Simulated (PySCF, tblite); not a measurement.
# C4H13ClGeSi: geometry, infrared bands and NMR shifts

What infrared bands and NMR shifts should C4H13ClGeSi (`C[CH2][Ge@H]([CH2][SiH3])[CH2]Cl`) show?

The runs use tblite 0.8.0 and PySCF 2.14.0, with density-fitted response routines of our own; the level of theory stands in each step. All values are computed, except where a source is named. Atoms are numbered from 0 throughout.

**1. The molecule as given**

20 atoms, charge 0, multiplicity 1; geometry from: force field or distance geometry start.

Bonds of the start (Å): C0–C1 1.52, C1–Ge2 1.94, Ge2–C3 1.97, C3–Si4 1.88, Ge2–C5 1.95, C5–Cl6 1.77, C0–H7 1.12, C0–H8 1.11, C0–H9 1.12, C1–H10 1.11, C1–H11 1.12, Ge2–H12 1.53, C3–H13 1.11, C3–H14 1.10, Si4–H15 1.47, Si4–H16 1.46, Si4–H17 1.46, C5–H18 1.11, C5–H19 1.11.

**2. Optimising the geometry with GFN2-xTB**

What the job is given:

```
{"job": {"kind": "relax", "xc": "GFN2-xTB", "basis": "xTB"}, "charge": 0, "multiplicity": 1}
C      2.119900     1.355100     0.217200
C      1.495800     0.077400     0.747200
Ge     0.347200    -0.753000    -0.572900
C     -1.055100     0.496400    -1.156500
Si    -2.085500     1.027800     0.321100
C     -0.456200    -2.361800     0.172100
Cl    -1.533300    -3.105000    -1.024900
H      2.799100     1.797500     0.983300
H      2.697600     1.145800    -0.703700
H      1.309800     2.095900    -0.003200
H      0.907000     0.290700     1.669000
H      2.304700    -0.646200     1.018700
H      1.184600    -1.137200    -1.800600
H     -1.703600    -0.012800    -1.893600
H     -0.589300     1.387300    -1.614000
H     -3.131300     1.957100    -0.134900
H     -2.716600    -0.139400     0.938200
H     -1.232400     1.708100     1.296100
H      0.354600    -3.072100     0.445800
H     -1.022000    -2.101000     1.092600
```

Command:

```sh
> OMP_NUM_THREADS=1 python probes_run.py task.json out
```

The driver reads the jobs from task.json and runs them one after another.

The program printed:

```text
step      E/eV     max force
  0    -635.82740    1.200
  1    -635.92505    0.532
  2    -635.95558    0.336
  3    -635.96873    0.293
  4    -635.98199    0.257
  5    -635.98786    0.187
  6    -635.99303    0.195
  7    -635.99691    0.215
  8    -636.00053    0.168
  9    -636.00309    0.119
 10    -636.00501    0.094
 11    -636.00654    0.132
 12    -636.00804    0.122
 13    -636.00940    0.090
 14    -636.01056    0.078
 15    -636.01176    0.115
 16    -636.01330    0.159
 17    -636.01514    0.142
 18    -636.01688    0.092
 19    -636.01806    0.065
 20    -636.01871    0.067
 21    -636.01916    0.061
 22    -636.01959    0.063
 23    -636.02006    0.062
 24    -636.02052    0.058
 25    -636.02094    0.061
 26    -636.02132    0.076
 27    -636.02173    0.098
 28    -636.02219    0.086
 29    -636.02260    0.055
 30    -636.02289    0.040
 31    -636.02312    0.053
 32    -636.02336    0.064
 33    -636.02362    0.046
 34    -636.02382    0.031
 35    -636.02395    0.024
 36    -636.02407    0.040
 37    -636.02424    0.048
 38    -636.02447    0.045
 39    -636.02467    0.033
 40    -636.02479    0.021
 41    -636.02487    0.020
 42    -636.02495    0.025
 43    -636.02504    0.027
 44    -636.02511    0.018
 45    -636.02516    0.013
 46    -636.02519    0.014
 47    -636.02522    0.015
 48    -636.02525    0.012
 49    -636.02527    0.010
```

Along the way: (not every step is listed)

```csv
step,energy from step 0 (eV),largest force (eV/Å)
0,0.0000,1.2000
1,-0.0977,0.5317
2,-0.1282,0.3359
3,-0.1413,0.2928
4,-0.1546,0.2574
5,-0.1605,0.1869
6,-0.1656,0.1950
7,-0.1695,0.2150
8,-0.1731,0.1680
11,-0.1791,0.1317
14,-0.1832,0.0784
17,-0.1877,0.1422
20,-0.1913,0.0672
23,-0.1927,0.0624
26,-0.1939,0.0765
29,-0.1952,0.0551
32,-0.1960,0.0636
35,-0.1966,0.0239
38,-0.1971,0.0450
41,-0.1975,0.0195
44,-0.1977,0.0184
45,-0.1978,0.0133
46,-0.1978,0.0139
47,-0.1978,0.0152
48,-0.1979,0.0124
49,-0.1979,0.0098
```

Distances of close pairs at the start and the end, largest changes first:

```csv
bond,before (Å),after (Å),change (Å)
C1–Ge2,1.937,1.995,+0.058
Ge2–C5,1.946,1.996,+0.050
C0–H9,1.120,1.088,-0.031
C1–H11,1.119,1.091,-0.028
C0–H7,1.115,1.089,-0.026
C5–H18,1.112,1.087,-0.025
C5–H19,1.112,1.087,-0.024
C1–H10,1.114,1.091,-0.023
```

The end geometry stands in the next job.

**3. Harmonic vibrations with GFN2-xTB**

What the job is given:

```
{"job": {"kind": "ir", "xc": "GFN2-xTB", "basis": "xTB"}, "charge": 0, "multiplicity": 1}
C      2.190906     1.395919     0.260841
C      1.599027     0.080956     0.747927
Ge     0.355940    -0.741573    -0.577342
C     -1.106265     0.471044    -1.133903
Si    -2.184021     1.078937     0.305876
C     -0.434296    -2.407321     0.187353
Cl    -1.528530    -3.083011    -1.037305
H      2.861370     1.821672     1.005790
H      2.753471     1.242314    -0.658068
H      1.401926     2.117727     0.058955
H      1.054174     0.245403     1.678900
H      2.402874    -0.622261     0.970487
H      1.132445    -1.185069    -1.810335
H     -1.725385    -0.057268    -1.857031
H     -0.671253     1.321940    -1.656610
H     -3.194938     1.996344    -0.225039
H     -2.837673    -0.054102     0.964507
H     -1.350443     1.787798     1.283220
H      0.303886    -3.173902     0.409150
H     -1.028363    -2.224869     1.079591
```

The program printed:

```text
mode    cm-1     km/mol
  1      23.1      0.65
  2      42.1      0.37
  3      57.6      0.61
  4      73.3      1.10
  5     108.5      0.48
  6     114.1      0.41
  7     141.8      0.06
  8     179.8      1.38
  9     186.0      3.00
 10     235.6      2.22
 11     257.4      3.24
 12     471.7     10.32
 13     490.9     19.80
 14     542.0     16.88
 15     547.2     50.40
 16     582.5      7.32
 17     590.0      5.41
 18     650.7    160.64
 19     694.0    157.17
 20     715.0     55.96
 21     735.9    184.66
 22     737.4    136.27
 23     769.1     55.87
 24     780.7    189.26
 25     789.5    172.75
 26     801.3    358.78
 27     964.5      8.89
 28     991.7      0.61
 29    1006.9      9.42
 30    1070.2     11.75
 31    1078.0      1.54
 32    1096.8     67.26
 33    1160.4      0.21
 34    1232.9      4.35
 35    1254.7      2.19
 36    1413.1      1.21
 37    1414.2      6.64
 38    1431.3      2.46
 39    1461.5      0.73
 40    1502.0      1.80
 41    1505.2      2.41
 42    1858.3    424.44
 43    2226.6    299.20
 44    2249.4    284.53
 45    2253.0    315.05
 46    2955.9     41.21
 47    2968.9     15.44
 48    2972.7     46.24
 49    2983.4     12.36
 50    2984.8     16.61
 51    2987.8     14.05
 52    3011.4     56.79
 53    3018.5     47.60
 54    3024.8     24.09
```

Which atoms move in the most intense modes:

```csv
cm⁻¹,km/mol,atoms
736,184.7,"H11 21 %, H10 20 %, H12 15 %, C1 14 %"
781,189.3,"H15 54 %, H16 26 %, H17 13 %"
790,172.8,"H17 44 %, H16 32 %"
801,358.8,"H15 24 %, Si4 20 %, H17 18 %, H16 15 %"
1858,424.4,H12 99 %
2227,299.2,H17 96 %
2249,284.5,H16 96 %
2253,315.1,H15 96 %
```

**4. Nuclear shieldings: PBE0/pcSseg-1**

The job, as its differences from that of step 3:

```diff
@@ -1,2 +1,2 @@
-{"job": {"kind": "ir", "xc": "GFN2-xTB", "basis": "xTB"}, "charge": 0, "multiplicity": 1}
+{"job": {"kind": "nmr", "xc": "PBE0", "basis": "pcSseg-1"}, "charge": 0, "multiplicity": 1}
 C      2.190906     1.395919     0.260841
```

Method: GIAO PBE0/pcSseg-1 NMR shielding, non-relativistic, gas phase.

The program printed:

```text
coarse grid: 73000 points
cycle   1  E = -2985.8537097123  dE = -4.459e-01  |g| = 9.433e-01  |ddm| = 3.949e+00
cycle   2  E = -2985.8148235693  dE =  3.889e-02  |g| = 9.963e-01  |ddm| = 1.126e+00
cycle   3  E = -2985.9417653239  dE = -1.269e-01  |g| = 9.879e-02  |ddm| = 7.100e-01
cycle   4  E = -2985.9435726529  dE = -1.807e-03  |g| = 3.743e-02  |ddm| = 1.181e-01
cycle   5  E = -2985.9439109682  dE = -3.383e-04  |g| = 7.533e-03  |ddm| = 3.732e-02
cycle   6  E = -2985.9439237869  dE = -1.282e-05  |g| = 1.899e-03  |ddm| = 8.919e-03
cycle   7  E = -2985.9439245421  dE = -7.552e-07  |g| = 5.257e-04  |ddm| = 2.359e-03
final grid: 151384 points
cycle   8  E = -2985.9439732425  dE = -7.607e-08  |g| = 6.114e-04  |ddm| = 2.472e-03
cycle   9  E = -2985.9439731754  dE =  6.712e-08  |g| = 8.057e-04  |ddm| = 1.355e-03
cycle  10  E = -2985.9439733381  dE = -1.627e-07  |g| = 4.985e-05  |ddm| = 7.482e-04
cycle  11  E = -2985.9439733387  dE = -6.048e-10  |g| = 1.335e-05  |ddm| = 5.525e-05
converged SCF energy = -2985.9439733387

GIAO shielding tensors (ppm)
atom      isotropic    diamagn.    paramagn.     s11        s22        s33       span
  0 C      175.781     247.065     -71.284    168.545    170.604    188.195     19.650
  1 C      176.443     251.724     -75.281    166.986    175.037    187.306     20.319
  2 Ge    1368.705    2756.548   -1387.844   1293.241   1380.295   1432.578    139.337
  3 C      201.858     255.293     -53.435    196.283    203.024    206.267      9.984
  4 Si     428.039     879.694    -451.656    406.964    409.510    467.642     60.678
  5 C      155.177     250.632     -95.455    130.054    142.937    192.541     62.487
  6 Cl     933.098    1146.206    -213.108    838.239    864.229   1096.826    258.587
  7 H       30.269      27.971       2.298     24.896     26.951     38.960     14.064
  8 H       30.722      29.905       0.817     25.802     28.986     37.379     11.577
  9 H       30.721      31.440      -0.720     24.795     31.466     35.900     11.105
 10 H       30.754      33.309      -2.555     26.101     29.747     36.415     10.314
 11 H       30.829      31.638      -0.808     24.778     29.756     37.954     13.175
 12 H       27.230      30.523      -3.293     20.973     22.296     38.422     17.449
 13 H       31.173      30.562       0.611     24.949     29.321     39.250     14.301
 14 H       31.775      32.165      -0.390     25.962     28.881     40.483     14.521
 15 H       27.563      28.378      -0.815     23.666     24.663     34.358     10.692
 16 H       27.776      29.618      -1.842     23.280     27.437     32.611      9.331
 17 H       27.834      30.143      -2.309     23.343     27.513     32.646      9.303
 18 H       28.655      30.176      -1.521     21.749     28.585     35.629     13.880
 19 H       28.662      31.301      -2.639     23.542     28.102     34.344     10.802
```

Run time: 1.7 min. Hardware: 1 thread of Arm Neoverse N1, shared host; peak memory 0.99 GiB.

The references, computed at this level on geometries of the same kind, shield at (ppm): ¹H TMS 31.72, ¹³C TMS 186.9, ²⁹Si TMS 349.2, ⁷³Ge GeMe4 1331, ³⁵Cl HCl 950. Their shielding less the atom's gives the shift. The references are single molecules in the gas phase. Atoms listed in one row are averaged.

```csv
atoms,environment,σ (ppm),δ (ppm)
C5,sp3 CH2 bonded to Cl and Ge,155.2,31.7
C0,methyl carbon,175.8,11.1
C1,sp3 CH2 bonded to Ge,176.4,10.5
C3,sp3 CH2 bonded to Ge and Si,201.9,-14.9
H12,hydrogen on a germanium bonded to 3 C,27.23,4.49
"H15, H16, H17",hydrogen on a silicon bonded to C,27.72,3.99
H18,hydrogen on an sp3 CH2 bonded to Cl and Ge,28.65,3.06
H19,hydrogen on an sp3 CH2 bonded to Cl and Ge,28.66,3.05
"H7, H8, H9",hydrogen on a methyl carbon,30.57,1.15
H10,hydrogen on an sp3 CH2 bonded to Ge,30.75,0.96
H11,hydrogen on an sp3 CH2 bonded to Ge,30.83,0.89
H13,hydrogen on an sp3 CH2 bonded to Ge and Si,31.17,0.54
H14,hydrogen on an sp3 CH2 bonded to Ge and Si,31.78,-0.06
Ge2,"germanium bonded to 3 C, H",1369,-38
Si4,"silicon bonded to C, 3 H",428.0,-78.9
Cl6,chlorine bonded to C,933,17
```

Charges from the same density, by scheme (e):

```csv
atoms,Mulliken,IAO,Hirshfeld,ESP fit
C0,-0.27,-0.41,-0.12,-0.30
C1,-0.52,-0.50,-0.15,0.04
Ge2,0.57,0.78,0.37,0.39
C3,-0.78,-0.78,-0.24,-0.45
Si4,0.50,0.60,0.30,0.38
C5,-0.45,-0.50,-0.12,-0.57
Cl6,-0.16,-0.10,-0.07,-0.10
```

Mayer bond orders: C0–C1 1.04, C1–Ge2 0.96, Ge2–C3 0.98, C3–Si4 0.90, Ge2–C5 0.88, C5–Cl6 0.95.

The fields below are evaluated on a grid from the run's orbitals.

Frontier orbitals at PBE0/pcSseg-1, with the share of their density that lies nearest to each atom:

```csv
orbital,energy (eV),lies on
HOMO,-7.64,Cl6 47 %; C5 16 %; Ge2 11 %
LUMO,0.51,Cl6 17 %; C5 12 %; H19 12 %
```

ELF in a plane through or near 6 of the atoms.

Ten even steps from '0' (0.00) to '9' (1.00):
```
0000000000000000000000000000
0000000000000000000000000000
0000000000000000024420000000
0000000000000000289992000000
0000000000000111499995000000
0000000000002786248981000000
0000000167201685473330000000
0000475378400143151773000000
0004999754100003336896100000
0004999857442101111331000000
0000587474266421000000000000
0000000165167434431001000000
0000000899953247775125410000
0000000999820145225346530000
0000000377200079973256520000
0000000000000399981023200000
0000000000000069930000000000
0000000000000000000000000000
0000000000000000000000000000
0000000000000000000000000000
```
The map spans 12.1 Å across and 11.4 Å up, centred on the molecule. Atoms in the plane (x, y in Å): C1 (-1.6, -0.6), Si4 (1.5, 1.9), C5 (1.3, -2.0), H7 (-3.5, 0.5), H11 (-2.1, -1.5), H18 (0.9, -3.0).

On the surface of density 0.002 e/bohr³ the electrostatic potential runs from -0.77 V near Cl6 to 0.98 V near H19.

**5. Results**

| quantity | value |
| --- | --- |
| strongest single infrared mode (GFN2-xTB) | 1858 cm⁻¹, 424 km/mol |
| zero-point energy (GFN2-xTB) | 93.5 kcal/mol |
| ¹³C shifts against TMS (PBE0/pcSseg-1) | 31.7, 11.1, 10.5, -14.9 ppm |
| ¹H shifts against TMS (PBE0/pcSseg-1, means over atoms taken as alike) | 4.49, 3.99, 3.06, 3.05, 1.15, 0.96, 0.89, 0.54, -0.06 ppm |
| ⁷³Ge shifts against GeMe4 (PBE0/pcSseg-1) | -38 ppm |
| ²⁹Si shifts against TMS (PBE0/pcSseg-1) | -78.9 ppm |
| ³⁵Cl shifts against HCl (PBE0/pcSseg-1) | 17 ppm |
| surface potential, least and greatest | -0.77 V and 0.98 V |

**Reading.** Relaxing lowered the energy by 0.198 eV in 49 steps; the close pair that moved most is C1–Ge2, from 1.937 to 1.995 Å. No mode is imaginary among the 54: a minimum at this level. The strongest single mode, at 1858 cm⁻¹, moves mainly H12. GFN2-xTB is a fitted tight-binding method: band positions and strengths are rough. Its intensities can rank the bands wrongly. C5 (sp3 CH2 bonded to Cl and Ge) lies farthest downfield among carbon, at 31.7 ppm; pulled downfield by the heteroatom. At PBE0/pcSseg-1: Shielding is most anisotropic at Cl6 (span 259 ppm, paramagnetic term -213 ppm). Spin-orbit coupling is left out, which matters for shieldings and couplings at and beside the heavy atoms.
